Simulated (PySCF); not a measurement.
# C7H7NS: runs on many settings, part 2 of 2

PySCF 2.14.0. Atoms count from 0. The steps go on from the part before.

### 4 TDDFT and polarisability: PBE0/def2-SVPD

The job: settings as JSON, then the geometry in Å.

```
{"job": {"kind": "uv", "xc": "PBE0", "basis": "def2-SVPD", "nstates": 25, "ntriplets": 5, "tda": false, "grid": 3}, "charge": 0, "multiplicity": 1}
C     -2.537179    -1.599713    -0.008026
N     -1.366290    -1.561048     0.439513
C     -0.513701    -0.486833     0.253291
C     -0.909532     0.831525     0.482518
C      0.010304     1.857215     0.362829
C      1.317252     1.592608     0.000500
C      1.713220     0.278300    -0.225666
S      3.394929    -0.020846    -0.684038
C      0.810530    -0.760621    -0.085835
H     -2.986981    -0.831251    -0.643515
H     -3.145584    -2.460739     0.229432
H     -1.927358     1.036067     0.780456
H     -0.295456     2.876190     0.548382
H      2.035397     2.391220    -0.101793
H      3.289645    -1.346999    -0.745499
H      1.103204    -1.786131    -0.254911
```

Level: TDDFT PBE0/def2-SVPD, vertical, gas phase, core orbitals frozen in the response.

Output:

```text
coarse grid: 14632 points
cycle   1  E = -722.8885004493  dE =  1.563e+00  |g| = 3.692e-01  |ddm| = 1.217e+01
cycle   2  E = -722.8699853102  dE =  1.852e-02  |g| = 4.733e-01  |ddm| = 3.322e+00
cycle   3  E = -722.9265808747  dE = -5.660e-02  |g| = 9.564e-02  |ddm| = 1.709e+00
cycle   4  E = -722.9283832956  dE = -1.802e-03  |g| = 4.078e-02  |ddm| = 2.601e-01
cycle   5  E = -722.9286976684  dE = -3.144e-04  |g| = 1.635e-02  |ddm| = 1.426e-01
cycle   6  E = -722.9287725445  dE = -7.488e-05  |g| = 3.225e-03  |ddm| = 5.687e-02
cycle   7  E = -722.9287749196  dE = -2.375e-06  |g| = 1.340e-03  |ddm| = 1.210e-02
final grid: 200264 points
cycle   8  E = -723.0096935969  dE = -3.537e-05  |g| = 8.577e-03  |ddm| = 2.446e-01
cycle   9  E = -723.0096775599  dE =  1.604e-05  |g| = 1.131e-02  |ddm| = 7.428e-02
cycle  10  E = -723.0097136237  dE = -3.606e-05  |g| = 2.059e-03  |ddm| = 4.356e-02
cycle  11  E = -723.0097146681  dE = -1.044e-06  |g| = 4.412e-04  |ddm| = 4.901e-03
cycle  12  E = -723.0097147122  dE = -4.417e-08  |g| = 1.396e-04  |ddm| = 1.858e-03
cycle  13  E = -723.0097147171  dE = -4.847e-09  |g| = 3.256e-05  |ddm| = 5.611e-04
cycle  14  E = -723.0097147173  dE = -2.010e-10  |g| = 1.768e-05  |ddm| = 1.583e-04
converged SCF energy = -723.0097147173

Static polarisability (au): isotropic 114.272, principal 68.197 112.781 161.840

Singlet excitations
state   eV       nm        f      main configurations
  1   4.1187    301.0   0.06611   H->L 0.61, H-1->L 0.26
  2   4.2971    288.5   0.01054   H-1->L 0.57, H->L 0.30
  3   5.1148    242.4   0.08546   H->L+1 0.56, H->L+2 0.24
  4   5.1729    239.7   0.03578   H->L+2 0.62, H->L+1 0.18
  5   5.4805    226.2   0.07035   H-1->L+1 0.68, H->L+3 0.18, H->L+1 0.09
  6   5.7114    217.1   0.19534   H-2->L 0.75, H-1->L 0.11
  7   5.8661    211.4   0.08075   H->L+3 0.62, H-1->L+1 0.15, H-3->L 0.10
  8   5.9669    207.8   0.01779   H->L+4 0.90
  9   6.0307    205.6   0.02941   H-1->L+2 0.89
 10   6.2070    199.7   0.28835   H-1->L+3 0.82
 11   6.4357    192.7   0.04100   H-3->L 0.62, H-2->L+1 0.18, H->L+5 0.08
 12   6.4419    192.5   0.01601   H->L+5 0.68, H->L+6 0.10
 13   6.7632    183.3   0.00045   H->L+6 0.52, H-1->L+4 0.20, H-1->L+5 0.12
 14   6.7852    182.7   0.00061   H-1->L+4 0.72, H->L+6 0.16
 15   6.8447    181.1   0.14318   H-2->L+1 0.54, H-3->L 0.16
 16   6.9226    179.1   0.00968   H-1->L+5 0.72, H->L+6 0.13
 17   7.0513    175.8   0.05769   H-4->L 0.65, H-2->L+3 0.12
 18   7.1366    173.7   0.00393   H->L+7 0.73, H->L+8 0.12
 19   7.2413    171.2   0.00840   H-1->L+6 0.55, H->L+8 0.36
 20   7.2891    170.1   0.09158   H-3->L+1 0.32, H-2->L+2 0.20, H-2->L+3 0.16
 21   7.3491    168.7   0.04006   H->L+8 0.31, H-1->L+6 0.20, H-2->L+2 0.10
 22   7.4496    166.4   0.02028   H-2->L+2 0.40, H-1->L+6 0.14, H-3->L+2 0.13
 23   7.4845    165.7   0.05531   H-3->L+1 0.29, H-2->L+3 0.29, H-5->L 0.12
 24   7.5292    164.7   0.01199   H->L+9 0.91
 25   7.6256    162.6   0.02330   H-1->L+7 0.68, H-1->L+8 0.16

Triplet excitations (Tamm-Dancoff, eV): 3.2376 3.8534 3.9683 4.3016 4.6052
```

It took 70 s on 1 thread of Arm Neoverse V2, shared host; peak memory 0.98 GiB.

This run: HOMO -6.41 eV, LUMO -1.33 eV; lowest singlet 4.12 eV.

### 5 Ultraviolet spectrum: KT2/6-311G**

Same as in step 4 but for these lines:

```diff
@@ -1,2 +1,2 @@
-{"job": {"kind": "uv", "xc": "PBE0", "basis": "def2-SVPD", "nstates": 25, "ntriplets": 5, "tda": false, "grid": 3}, "charge": 0, "multiplicity": 1}
+{"job": {"kind": "uv", "xc": "KT2", "basis": "6-311G**", "nstates": 25, "ntriplets": 5, "tda": true}, "charge": 0, "multiplicity": 1}
 C     -2.537179    -1.599713    -0.008026
```

Level: TDA KT2/6-311G**, vertical, gas phase, core orbitals frozen in the response.

Output:

```text
coarse grid: 14632 points
cycle   1  E = -732.9167979160  dE =  1.357e+00  |g| = 5.208e-01  |ddm| = 3.969e+00
cycle   2  E = -732.8003383572  dE =  1.165e-01  |g| = 8.281e-01  |ddm| = 1.491e+00
cycle   3  E = -732.9777292992  dE = -1.774e-01  |g| = 2.327e-01  |ddm| = 1.046e+00
cycle   4  E = -732.9911780228  dE = -1.345e-02  |g| = 5.292e-02  |ddm| = 1.998e-01
cycle   5  E = -732.9915318940  dE = -3.539e-04  |g| = 3.391e-02  |ddm| = 8.170e-02
cycle   6  E = -732.9918555546  dE = -3.237e-04  |g| = 7.528e-03  |ddm| = 4.140e-02
cycle   7  E = -732.9918678201  dE = -1.227e-05  |g| = 4.090e-03  |ddm| = 1.108e-02
cycle   8  E = -732.9918724205  dE = -4.600e-06  |g| = 5.985e-04  |ddm| = 4.344e-03
final grid: 138800 points
cycle   9  E = -732.9305576299  dE = -4.680e-04  |g| = 2.304e-02  |ddm| = 6.004e-02
cycle  10  E = -732.9303649125  dE =  1.927e-04  |g| = 3.277e-02  |ddm| = 5.476e-02
cycle  11  E = -732.9306412454  dE = -2.763e-04  |g| = 9.193e-03  |ddm| = 4.471e-02
cycle  12  E = -732.9306599840  dE = -1.874e-05  |g| = 4.152e-03  |ddm| = 9.765e-03
cycle  13  E = -732.9306640941  dE = -4.110e-06  |g| = 1.073e-03  |ddm| = 4.136e-03
cycle  14  E = -732.9306643961  dE = -3.020e-07  |g| = 2.352e-04  |ddm| = 1.447e-03
cycle  15  E = -732.9306644108  dE = -1.468e-08  |g| = 1.211e-04  |ddm| = 3.792e-04
cycle  16  E = -732.9306644146  dE = -3.769e-09  |g| = 3.549e-05  |ddm| = 1.332e-04
cycle  17  E = -732.9306644149  dE = -3.190e-10  |g| = 8.249e-06  |ddm| = 3.735e-05
converged SCF energy = -732.9306644149

Static polarisability (au): isotropic 105.788, principal 49.074 106.947 161.343

Singlet excitations
state   eV       nm        f      main configurations
  1   3.4990    354.3   0.01512   H->L 0.86, H-1->L 0.09
  2   4.1019    302.3   0.08812   H-1->L 0.84
  3   4.7081    263.3   0.01809   H->L+2 0.52, H->L+1 0.26, H-1->L+1 0.09
  4   4.7635    260.3   0.02008   H->L+2 0.45, H->L+1 0.22, H->L+3 0.12
  5   5.0222    246.9   0.04852   H-1->L+2 0.36, H-1->L+1 0.20, H-2->L 0.16
  6   5.0743    244.3   0.02799   H-1->L+2 0.60, H-2->L 0.11, H-1->L+3 0.10
  7   5.1564    240.4   0.01132   H-1->L+1 0.39, H-2->L 0.37, H-2->L+1 0.10
  8   5.3804    230.4   0.14566   H->L+3 0.51, H-3->L 0.24, H->L+1 0.11
  9   5.6807    218.3   0.07480   H-3->L 0.38, H-2->L+1 0.18, H-1->L+3 0.14
 10   5.9737    207.6   0.00599   H->L+4 0.93
 11   6.0614    204.5   0.30437   H-1->L+3 0.41, H-2->L+2 0.10, H-2->L 0.09
 12   6.1908    200.3   0.02529   H-2->L+2 0.88
 13   6.2666    197.8   0.00241   H-1->L+4 0.92
 14   6.3144    196.4   0.15605   H-4->L 0.56, H-3->L+1 0.08
 15   6.3457    195.4   0.08434   H-2->L+1 0.28, H-4->L 0.17, H-3->L+1 0.13
 16   6.4210    193.1   0.01327   H->L+5 0.93
 17   6.7500    183.7   0.00168   H-3->L+2 0.90
 18   6.8041    182.2   0.01352   H->L+6 0.76, H-1->L+5 0.15
 19   6.8077    182.1   0.02462   H-1->L+5 0.36, H->L+6 0.19, H-2->L+3 0.18
 20   6.8190    181.8   0.02361   H-1->L+5 0.44, H-5->L 0.20, H-2->L+3 0.18
 21   7.0090    176.9   0.02155   H-6->L 0.69
 22   7.1029    174.6   0.06485   H-4->L+1 0.53, H-3->L+1 0.17, H-3->L+3 0.11
 23   7.1696    172.9   0.01847   H-1->L+6 0.81
 24   7.2945    170.0   0.19534   H-4->L+1 0.22, H-3->L+1 0.18, H-1->L+6 0.12
 25   7.3757    168.1   0.00348   H-2->L+4 0.94

Triplet excitations (Tamm-Dancoff, eV): 3.0495 3.3644 3.8630 4.2186 4.3824
```

It took 46 s on 1 thread of Arm Neoverse V2, shared host; peak memory 0.78 GiB.

In short: HOMO -5.35 eV, LUMO -2.08 eV; lowest singlet 3.50 eV.

### 6 NMR shieldings: PBE0/pcSseg-1 in acetonitrile

Same as in step 5 but for these lines:

```diff
@@ -1,2 +1,2 @@
-{"job": {"kind": "uv", "xc": "KT2", "basis": "6-311G**", "nstates": 25, "ntriplets": 5, "tda": true}, "charge": 0, "multiplicity": 1}
+{"job": {"kind": "nmr", "xc": "PBE0", "basis": "pcSseg-1", "solvent": "acetonitrile", "pop": false, "grid": 1}, "charge": 0, "multiplicity": 1}
 C     -2.537179    -1.599713    -0.008026
```

Level: GIAO PBE0/pcSseg-1 NMR shielding, non-relativistic, IEF-PCM acetonitrile.

Output:

```text
final grid: 65000 points
cycle   1  E = -723.2630571763  dE =  1.632e+00  |g| = 3.558e-01  |ddm| = 4.112e+00
cycle   2  E = -723.2605030276  dE =  2.554e-03  |g| = 3.933e-01  |ddm| = 8.355e-01
cycle   3  E = -723.2970528847  dE = -3.655e-02  |g| = 7.693e-02  |ddm| = 3.686e-01
cycle   4  E = -723.2981573506  dE = -1.104e-03  |g| = 3.530e-02  |ddm| = 7.980e-02
cycle   5  E = -723.2984076256  dE = -2.503e-04  |g| = 1.119e-02  |ddm| = 3.493e-02
cycle   6  E = -723.2984388501  dE = -3.122e-05  |g| = 2.079e-03  |ddm| = 1.324e-02
cycle   7  E = -723.2984396775  dE = -8.274e-07  |g| = 1.043e-03  |ddm| = 3.043e-03
cycle   8  E = -723.2984399645  dE = -2.870e-07  |g| = 1.358e-04  |ddm| = 1.124e-03
cycle   9  E = -723.2984399688  dE = -4.270e-09  |g| = 5.670e-05  |ddm| = 2.072e-04
cycle  10  E = -723.2984399696  dE = -7.931e-10  |g| = 1.723e-05  |ddm| = 7.671e-05
converged SCF energy = -723.2984399696

GIAO shielding tensors (ppm)
atom      isotropic    diamagn.    paramagn.     s11        s22        s33       span
  0 C       24.874     255.130    -230.256    -58.423      2.388    130.657    189.080
  1 N     -123.838     331.253    -455.091   -433.098   -160.185    221.770    654.869
  2 C       28.938     256.397    -227.459    -57.549      5.412    138.952    196.501
  3 C       69.628     253.241    -183.613    -17.443     56.016    170.311    187.754
  4 C       50.590     254.415    -203.825    -58.320     33.722    176.369    234.690
  5 C       59.223     251.216    -191.993    -44.564     50.806    171.427    215.992
  6 C       44.255     262.854    -218.599    -50.473     29.587    153.649    204.122
  7 S      521.794    1054.334    -532.540    338.949    405.667    820.767    481.818
  8 C       59.343     250.274    -190.931    -26.614     58.069    146.574    173.189
  9 H       23.761      31.086      -7.325     20.762     23.549     26.973      6.211
 10 H       24.071      27.898      -3.827     22.410     24.140     25.664      3.254
 11 H       24.890      32.448      -7.558     21.212     25.943     27.516      6.304
 12 H       23.953      30.138      -6.185     20.642     24.750     26.466      5.825
 13 H       24.309      31.087      -6.779     20.211     23.764     28.951      8.739
 14 H       27.148      28.240      -1.092     19.919     26.126     35.399     15.480
 15 H       24.300      33.403      -9.103     19.789     23.362     29.748      9.959
```

Run time: 16 s. Hardware: 1 thread of Arm Neoverse V2, shared host; peak memory 1.1 GiB.

Key values: δ C0 163.0, C2 158.9, C6 143.6, C4 137.3, H9 7.93, H12 7.74 ppm.

### 7 Run by run: NMR shifts

Shifts (ppm) of some atoms, chosen among heavy atoms and hydrogens apart, with basis size and wall time:

```
                          run     C0     C4     C5     C3   H12   H14     N1  functions  time
           mPW1PW91/def2-SVPD  146.3  126.2  118.2  107.6  7.47  3.59  373.6        243  48 s
PBE0/pcSseg-1 in acetonitrile  163.0  137.3  128.6  118.2  7.74  4.54  394.4        195  16 s
```

### 8 Run by run: electronic excitations

Excitations and ground-state properties, with basis size and wall time:

```
            run  lowest singlet (eV)  brightest (eV)      f  gap (eV)  α (Å³)  μ (D)  functions  time
HSE06/6-31++G**                 4.06            5.09  0.098      4.29   16.43   2.04        208  98 s
 PBE0/def2-SVPD                 4.12            6.21  0.288      5.07   16.93   2.03        243  70 s
   KT2/6-311G**                 3.50            6.06  0.304      3.27   15.68   1.82        212  46 s
```

### 9 Results

What follows sums up all 2 parts.

| quantity | value |
| --- | --- |
| 13C shifts against TMS (mPW1PW91/def2-SVPD) | 148.9, 146.3, 136.8, 126.2, 119.3, 118.2, 107.6 ppm |
| 1H shifts against TMS (mPW1PW91/def2-SVPD) | 7.97, 7.47, 7.46, 7.20, 7.15, 6.55, 3.59 ppm |
| 15N shifts against NH3 (mPW1PW91/def2-SVPD) | 373.6 ppm |
| shieldings of S (mPW1PW91/def2-SVPD) | S7 577.3 ppm |
| surface potential, least and greatest | -1.24 V and 1.31 V |
| lowest singlet (HSE06/6-31++G**) | 4.06 eV (305 nm), f = 0.059 |
| brightest single state of those computed | state 4, 5.09 eV, f = 0.098 |
| range of the shift of N1 | 373.6 to 394.4 ppm |
| range of the lowest singlet | 3.50 to 4.12 eV |

In words: Single values in the summary come from the first run of each kind that ended normally (mPW1PW91/def2-SVPD; HSE06/6-31++G**), which need not be the best level. At mPW1PW91/def2-SVPD: Shielding is most anisotropic at N1 (span 645 ppm, paramagnetic term -365 ppm). NICS(1)zz of -24 ppm above the planar ring from C2 marks a diatropic (aromatic) ring current. By nearest atom (mPW1PW91/def2-SVPD), the HOMO sits on S7 37 %; C3 16 % and the LUMO on C0 25 %; N1 20 %. The lowest singlet, at 4.06 eV, is HOMO→LUMO 0.79, HOMO−1→LUMO 0.11 and is bright; of the 6 states computed, the strongest absorption comes from state 4 at 5.09 eV. Among the atoms with a shift in every run: In ppm, N1 moves most: its shift spreads over 20.8 ppm, from 373.6 (mPW1PW91/def2-SVPD) to 394.4 (PBE0/pcSseg-1 in acetonitrile). The lowest singlet runs from 3.50 eV (KT2/6-311G**) to 4.12 eV (PBE0/def2-SVPD), while the orbital gap spans 3.27 to 5.07 eV. The lowest state need not be the same one in every run. The runs solved for a few states only, so the brightest column depends on that window.
